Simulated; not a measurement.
# C65O2 slab: levels of theory, part 2 of 2

Aim: for C65O2 slab, compare levels of theory.

DFT r2SCAN+rVV10, scalar-relativistic, plane waves, PAW, and further levels as typed in the inputs. The steps go on from the part before.

## (4) Relaxing the atoms: custom functional+rVV10

Against the reference cell of the series, 1 atom is moved.

input.yaml

```yaml
crystal:
  lattice:
    - [9.84, 0.0, 0.0]
    - [-4.92, 8.5216899732, 0.0]
    - [0.0, 0.0, 21.35]
  atoms:
    - { symbol: C, position: [0.0, 0.0, 0.5784543326] }
    - { symbol: C, position: [0.0833333333, 0.1666666667, 0.5784543326] }
    - { symbol: C, position: [0.0, 0.0, 0.4215456674] }
    - { symbol: C, position: [0.1666666667, 0.0833333333, 0.4215456674] }
    - { symbol: C, position: [0.0, 0.25, 0.5784543326] }
    - { symbol: C, position: [0.0833333333, 0.4166666667, 0.5784543326] }
    - { symbol: C, position: [0.0, 0.25, 0.4215456674] }
    - { symbol: C, position: [0.1666666667, 0.3333333333, 0.4215456674] }
    - { symbol: C, position: [0.0, 0.5, 0.5784543326] }
    - { symbol: C, position: [0.0833333333, 0.6666666667, 0.5784543326] }
    - { symbol: C, position: [0.0, 0.5, 0.4215456674] }
    - { symbol: C, position: [0.1666666667, 0.5833333333, 0.4215456674] }
    - { symbol: C, position: [0.0, 0.75, 0.5784543326] }
    - { symbol: C, position: [0.0833333333, 0.9166666667, 0.5784543326] }
    - { symbol: C, position: [0.0, 0.75, 0.4215456674] }
    - { symbol: C, position: [0.1666666667, 0.8333333333, 0.4215456674] }
    - { symbol: C, position: [0.25, 0.0, 0.5784543326] }
    - { symbol: C, position: [0.3333333333, 0.1666666667, 0.5784543326] }
    - { symbol: C, position: [0.25, 0.0, 0.4215456674] }
    - { symbol: C, position: [0.4166666667, 0.0833333333, 0.4215456674] }
    - { symbol: C, position: [0.25, 0.25, 0.5784543326] }
    - { symbol: C, position: [0.3333333333, 0.4166666667, 0.5784543326] }
    - { symbol: C, position: [0.25, 0.25, 0.4215456674] }
    - { symbol: C, position: [0.4166666667, 0.3333333333, 0.4215456674] }
    - { symbol: C, position: [0.25, 0.5, 0.5784543326] }
    - { symbol: C, position: [0.3333333333, 0.6666666667, 0.5784543326] }
    - { symbol: C, position: [0.25, 0.5, 0.4215456674] }
    - { symbol: C, position: [0.4166666667, 0.5833333333, 0.4215456674] }
    - { symbol: C, position: [0.25, 0.75, 0.5784543326] }
    - { symbol: C, position: [0.3333333333, 0.9166666667, 0.5784543326] }
    - { symbol: C, position: [0.25, 0.75, 0.4215456674] }
    - { symbol: C, position: [0.4166666667, 0.8333333333, 0.4215456674] }
    - { symbol: C, position: [0.5, 0.0, 0.5784543326] }
    - { symbol: C, position: [0.5833333333, 0.1666666667, 0.5784543326] }
    - { symbol: C, position: [0.5, 0.0, 0.4215456674] }
    - { symbol: C, position: [0.6666666667, 0.0833333333, 0.4215456674] }
    - { symbol: C, position: [0.5, 0.25, 0.5784543326] }
    - { symbol: C, position: [0.5833333333, 0.4166666667, 0.5784543326] }
    - { symbol: C, position: [0.5, 0.25, 0.4215456674] }
    - { symbol: C, position: [0.6666666667, 0.3333333333, 0.4215456674] }
    - { symbol: C, position: [0.5, 0.5, 0.5784543326] }
    - { symbol: C, position: [0.5833333333, 0.6666666667, 0.5784543326] }
    - { symbol: C, position: [0.5, 0.5, 0.4215456674] }
    - { symbol: C, position: [0.6666666667, 0.5833333333, 0.4215456674] }
    - { symbol: C, position: [0.5, 0.75, 0.5784543326] }
    - { symbol: C, position: [0.5833333333, 0.9166666667, 0.5784543326] }
    - { symbol: C, position: [0.5, 0.75, 0.4215456674] }
    - { symbol: C, position: [0.6666666667, 0.8333333333, 0.4215456674] }
    - { symbol: C, position: [0.75, 0.0, 0.5784543326] }
    - { symbol: C, position: [0.8333333333, 0.1666666667, 0.5784543326] }
    - { symbol: C, position: [0.75, 0.0, 0.4215456674] }
    - { symbol: C, position: [0.9166666667, 0.0833333333, 0.4215456674] }
    - { symbol: C, position: [0.75, 0.25, 0.5784543326] }
    - { symbol: C, position: [0.8333333333, 0.4166666667, 0.5784543326] }
    - { symbol: C, position: [0.75, 0.25, 0.4215456674] }
    - { symbol: C, position: [0.9166666667, 0.3333333333, 0.4215456674] }
    - { symbol: C, position: [0.75, 0.5, 0.5784543326] }
    - { symbol: C, position: [0.8333333333, 0.6666666667, 0.5784543326] }
    - { symbol: C, position: [0.75, 0.5, 0.4215456674] }
    - { symbol: C, position: [0.9166666667, 0.5833333333, 0.4215456674] }
    - { symbol: C, position: [0.75, 0.75, 0.5784543326] }
    - { symbol: C, position: [0.8333333333, 0.9166666667, 0.5784543326] }
    - { symbol: C, position: [0.75, 0.75, 0.4215456674] }
    - { symbol: C, position: [0.9166666667, 0.8333333333, 0.4215456674] }
    - { symbol: O, position: [0.057539433, 0.0927211426, 0.7274004684] }
    - { symbol: C, position: [0.1666666667, 0.0833333333, 0.7259953162] }
    - { symbol: O, position: [0.2855691057, 0.0833333333, 0.7259953162] }
scf:
  occupations: { method: gaussian, width: 0.05 }
output:
  forces: true
hamiltonian:
  xc: { exchange: rpw86, correlation: pbe }
  dispersion: rvv10
kpoints:
  mp_grid: { grid: [3, 3, 1] }
efield:
  axis: 3
  dipole_correction: true
relax:
  f_tol: 0.004
  max_steps: 50
  constraints:
    - { sites: [0, 1, 2, 3, 4, 5, 6, 7, 8, 9, 10, 11, 12, 13, 14, 15, 16, 17, 18, 19, 20, 21, 22, 23, 24, 25, 26, 27, 28, 29, 30, 31, 32, 33, 34, 35, 36, 37, 38, 39, 40, 41, 42, 43, 44, 45, 46, 47, 48, 49, 50, 51, 52, 53, 54, 55, 56, 57, 58, 59, 60, 61, 62, 63] }
```

Started as:

```sh
> dft run input.yaml --threads 8 --pin off --max-ram 12288MiB --backend cpu --events-out ev --progress --plain --runs-dir out
```

The log of the run:

```text
Warning: RAYON_NUM_THREADS=8 ignored (pool sized by the plan → 8); use --threads N
Engine: dft, x86_64-unknown-linux-gnu
Pseudopotentials: kind: paw
Pseudopotential: C, paw, valence charge 4, recommended cutoff 420 eV (normal), C.paw
Pseudopotential: O, paw, valence charge 6, recommended cutoff 420 eV (normal), O.paw
Functional definition: unnamed
  exchange = rpw86_x
  correlation = pbe_c + rvv10(6.3, 0.0093)
Crystal: 67 atoms, lattice volume = 1790.271 Å³
Basis set: ecut = 420 eV, 35123 PW (Γ), exchange–correlation on 150×150×320 points (8 copies of the dense FFT grid, shifted against one another)
Bands: 203, of which v1, the nominal top of the filled ones, is band 136 counted from 1 (135 counted from 0)
Symmetry: 1 space group operations
Space group: P1 (ITA 1), of the structure as read, at distance tolerance 1.2e-4 Å
k-points: 5 of 9 (time reversal used)
Non-local potential: C, projectors of the file, l = 0: 2, l = 1: 2, l = 2: 1
Non-local potential: O, projectors of the file, l = 0: 2, l = 1: 2, l = 2: 1
PAW form: soft (Blöchl's): semilocal exchange-correlation on the pseudo side does not see the compensation charge
rVV10 density: all electrons in the spheres
PAW frozen core: C, regenerated for the run's functional, and the local potential with it (the file was generated under x = pbe(κ = 0.804, μ = 0.2195149727645171), c = pbe(β = 0.06672455060314922))
PAW frozen core: O, regenerated for the run's functional, and the local potential with it (the file was generated under x = pbe(κ = 0.804, μ = 0.2195149727645171), c = pbe(β = 0.06672455060314922))
PAW one-centre angular grid: C, 110 points (default); XC on 64 Gauss nodes
PAW one-centre angular grid: O, 110 points (default); XC on 64 Gauss nodes
Initial density: superposition of atomic densities (neutral atoms: chi_scale 0, normalization atom), corrected by the library's trained network
Initial wavefunctions: pseudopotential atomic-orbital guess
Functional: x = rpw86, c = pbe(β = 0.06672455060314922) + rvv10(b = 6.3, C = 0.0093)
SCF iter   1: F=—  HF=-17655.602442 eV  |F-HF|=—  |Δ(HF+E_count)|=         —  Δρ=5.75e-3  dr2=4.88e-1  ethr=1.77e-3  p=-0.113 e·Å  D=-1.14e-2 V/Å  ΔV_dip=0.24 eV  dr2_dipole=2.87e-3  V_vac-E_F(+/−)=4.79/4.54 eV  ⟨swp⟩=12.2  Hψ=6760  notcnv=0  defer=190
efield: sawtooth ramp at fractional position 0.0245 (placed from the atoms, in the widest stretch of the axis that holds none; the zero of the levels goes with the place), width 0.1000; the density the first Hamiltonian is built on has a dipole p = -0.113 e·Å; the dipole correction subtracts the counter field D = -1.14e-2 V/Å, which shifts the + side's vacuum level by +0.24 eV against the − side's; the planar-averaged density in the ramp window peaks in size at 1.1e-4 e/Å³
preconditioner: auto → LDOS  [metal: Δε(μ)=0.010 eV  Ē_g=14.555 eV  σ=0.050 eV  W_gap=0.11  n_scr=246 (ndim 8)  ℏωp=14.4 eV  f_vac=0.645  D(μ)=9.94/eV (n_scr^D=36)  β→1.0]
SCF iter   2: F=—  HF=-17655.596473 eV  |F-HF|=—  |Δ(HF+E_count)|=   5.97e-3  Δρ=5.24e-3  dr2=4.83e-1  ethr=1.79e-4  p=0.004 e·Å  D=3.98e-4 V/Å  ΔV_dip=-0.01 eV  dr2_dipole=2.92e-4  V_vac-E_F(+/−)=4.20/4.21 eV  ⟨swp⟩=3.0  Hψ=1926  notcnv=0  defer=303
SCF iter   3: F=—  HF=-17655.508627 eV  |F-HF|=—  |Δ(HF+E_count)|=   8.78e-2  Δρ=2.93e-3  dr2=1.35e-1  ethr=1.78e-4  p=-0.013 e·Å  D=-1.29e-3 V/Å  ΔV_dip=0.03 eV  dr2_dipole=9.24e-7  V_vac-E_F(+/−)=4.33/4.30 eV  ⟨swp⟩=3.4  Hψ=1568  notcnv=0  defer=303
SCF iter   4: F=—  HF=-17655.478373 eV  |F-HF|=—  |Δ(HF+E_count)|=   3.03e-2  Δρ=6.74e-4  dr2=7.63e-3  ethr=4.97e-5  p=-0.010 e·Å  D=-9.91e-4 V/Å  ΔV_dip=0.02 eV  dr2_dipole=4.43e-7  V_vac-E_F(+/−)=4.32/4.30 eV  ⟨swp⟩=2.0  Hψ=1557  notcnv=0  defer=303
SCF iter   5: F=—  HF=-17655.477982 eV  |F-HF|=—  |Δ(HF+E_count)|=   3.91e-4  Δρ=2.36e-4  dr2=9.55e-4  ethr=2.81e-6  p=-0.008 e·Å  D=-8.58e-4 V/Å  ΔV_dip=0.02 eV  dr2_dipole=1.11e-8  V_vac-E_F(+/−)=4.32/4.30 eV  ⟨swp⟩=3.0  Hψ=1468  notcnv=0  defer=303
[... 118 lines left out ...]
    - { symbol: C, position: [0.0, 0.0, 0.5784543325999999] }
    - { symbol: C, position: [0.0833333333, 0.1666666667, 0.5784543325999999] }
    - { symbol: C, position: [0.0, 0.0, 0.42154566739999993] }
    - { symbol: C, position: [0.16666666670000002, 0.0833333333, 0.42154566739999993] }
    - { symbol: C, position: [0.0, 0.25, 0.5784543325999999] }
    - { symbol: C, position: [0.0833333333, 0.4166666667, 0.5784543325999999] }
    - { symbol: C, position: [0.0, 0.25, 0.42154566739999993] }
    - { symbol: C, position: [0.1666666667, 0.3333333333, 0.42154566739999993] }
    - { symbol: C, position: [0.0, 0.5, 0.5784543325999999] }
    - { symbol: C, position: [0.08333333330000003, 0.6666666667, 0.5784543325999999] }
    - { symbol: C, position: [0.0, 0.5, 0.42154566739999993] }
    - { symbol: C, position: [0.1666666667, 0.5833333333, 0.42154566739999993] }
    - { symbol: C, position: [0.0, 0.75, 0.5784543325999999] }
    - { symbol: C, position: [0.08333333329999998, 0.9166666667, 0.5784543325999999] }
    - { symbol: C, position: [0.0, 0.75, 0.42154566739999993] }
    - { symbol: C, position: [0.1666666667, 0.8333333333, 0.42154566739999993] }
    - { symbol: C, position: [0.25, 0.0, 0.5784543325999999] }
    - { symbol: C, position: [0.3333333333, 0.1666666667, 0.5784543325999999] }
    - { symbol: C, position: [0.25, 0.0, 0.42154566739999993] }
    - { symbol: C, position: [0.4166666667, 0.0833333333, 0.42154566739999993] }
    - { symbol: C, position: [0.25, 0.25, 0.5784543325999999] }
    - { symbol: C, position: [0.3333333333, 0.4166666667, 0.5784543325999999] }
    - { symbol: C, position: [0.25, 0.25, 0.42154566739999993] }
    - { symbol: C, position: [0.41666666669999997, 0.3333333333, 0.42154566739999993] }
    - { symbol: C, position: [0.25, 0.5, 0.5784543325999999] }
    - { symbol: C, position: [0.3333333333, 0.6666666667, 0.5784543325999999] }
    - { symbol: C, position: [0.25, 0.5, 0.42154566739999993] }
    - { symbol: C, position: [0.4166666667, 0.5833333333, 0.42154566739999993] }
    - { symbol: C, position: [0.25, 0.75, 0.5784543325999999] }
    - { symbol: C, position: [0.3333333333, 0.9166666667, 0.5784543325999999] }
    - { symbol: C, position: [0.25, 0.75, 0.42154566739999993] }
    - { symbol: C, position: [0.4166666667, 0.8333333333, 0.42154566739999993] }
    - { symbol: C, position: [0.5, 0.0, 0.5784543325999999] }
    - { symbol: C, position: [0.5833333333, 0.1666666667, 0.5784543325999999] }
    - { symbol: C, position: [0.5, 0.0, 0.42154566739999993] }
    - { symbol: C, position: [0.6666666667, 0.0833333333, 0.42154566739999993] }
    - { symbol: C, position: [0.5, 0.25, 0.5784543325999999] }
    - { symbol: C, position: [0.5833333333, 0.4166666667, 0.5784543325999999] }
    - { symbol: C, position: [0.5, 0.25, 0.42154566739999993] }
    - { symbol: C, position: [0.6666666666999999, 0.3333333333, 0.42154566739999993] }
    - { symbol: C, position: [0.5, 0.5, 0.5784543325999999] }
    - { symbol: C, position: [0.5833333333, 0.6666666667, 0.5784543325999999] }
    - { symbol: C, position: [0.5, 0.5, 0.42154566739999993] }
    - { symbol: C, position: [0.6666666666999999, 0.5833333333, 0.42154566739999993] }
    - { symbol: C, position: [0.5, 0.75, 0.5784543325999999] }
    - { symbol: C, position: [0.5833333333, 0.9166666667, 0.5784543325999999] }
    - { symbol: C, position: [0.5, 0.75, 0.42154566739999993] }
    - { symbol: C, position: [0.6666666667, 0.8333333333, 0.42154566739999993] }
    - { symbol: C, position: [0.75, 0.0, 0.5784543325999999] }
    - { symbol: C, position: [0.8333333333, 0.1666666667, 0.5784543325999999] }
    - { symbol: C, position: [0.75, 0.0, 0.42154566739999993] }
    - { symbol: C, position: [0.9166666667, 0.0833333333, 0.42154566739999993] }
    - { symbol: C, position: [0.75, 0.25, 0.5784543325999999] }
    - { symbol: C, position: [0.8333333333, 0.4166666667, 0.5784543325999999] }
    - { symbol: C, position: [0.75, 0.25, 0.42154566739999993] }
    - { symbol: C, position: [0.9166666667, 0.3333333333, 0.42154566739999993] }
    - { symbol: C, position: [0.75, 0.5, 0.5784543325999999] }
    - { symbol: C, position: [0.8333333333, 0.6666666667, 0.5784543325999999] }
    - { symbol: C, position: [0.75, 0.5, 0.42154566739999993] }
    - { symbol: C, position: [0.9166666667000001, 0.5833333333, 0.42154566739999993] }
    - { symbol: C, position: [0.75, 0.75, 0.5784543325999999] }
    - { symbol: C, position: [0.8333333332999999, 0.9166666667, 0.5784543325999999] }
    - { symbol: C, position: [0.75, 0.75, 0.42154566739999993] }
    - { symbol: C, position: [0.9166666667000001, 0.8333333333, 0.42154566739999993] }
    - { symbol: O, position: [0.17371649551030216, 0.08610903853962361, 0.7268683192928693] }
    - { symbol: C, position: [0.29059549836159515, 0.0815519617259815, 0.7265460845780244] }
    - { symbol: O, position: [0.4074552778174922, 0.07695815235119749, 0.726764201572397] }
```

It took 4.6 min on 8 threads of Intel Xeon 6975P-C (Granite Rapids), shared host; peak memory 7.7 GiB.

Step by step:

```csv
step,energy from step 1 (eV/cell),largest force component (eV/Å)
1,0.0000,5.4882
2,-0.1334,0.7645
3,-0.1389,0.3798
4,-0.1461,0.1063
5,-0.1466,0.0018
6,-0.1466,0.0017
7,-0.1466,0.0019
8,-0.1467,0.0074
9,-0.1469,0.0117
10,-0.1474,0.0177
11,-0.1483,0.0255
12,-0.1498,0.0327
13,-0.1520,0.0397
14,-0.1547,0.0430
15,-0.1574,0.0442
16,-0.1640,0.0135
17,-0.1670,0.0087
18,-0.1677,0.1498
19,-0.1679,0.0272
20,-0.1680,0.0181
21,-0.1680,0.0032
22,-0.1681,0.0017
```

Step 1 is the start.

## (5) Results

This closing draws on all 2 parts.

```
step                    level  energy (eV)  gap on the mesh (eV)     time
   2             r2SCAN+rVV10   -17480.343                   n/a   20 min
   3                   r2SCAN   -17493.624                   n/a  6.6 min
   4  custom functional+rVV10   -17655.641                   n/a  4.6 min
```

Totals of different systems or levels have different zeros; only balanced differences at one level mean anything.

What this shows: The final runs have no spin polarisation, so no magnetic state was tried and one may lie lower.
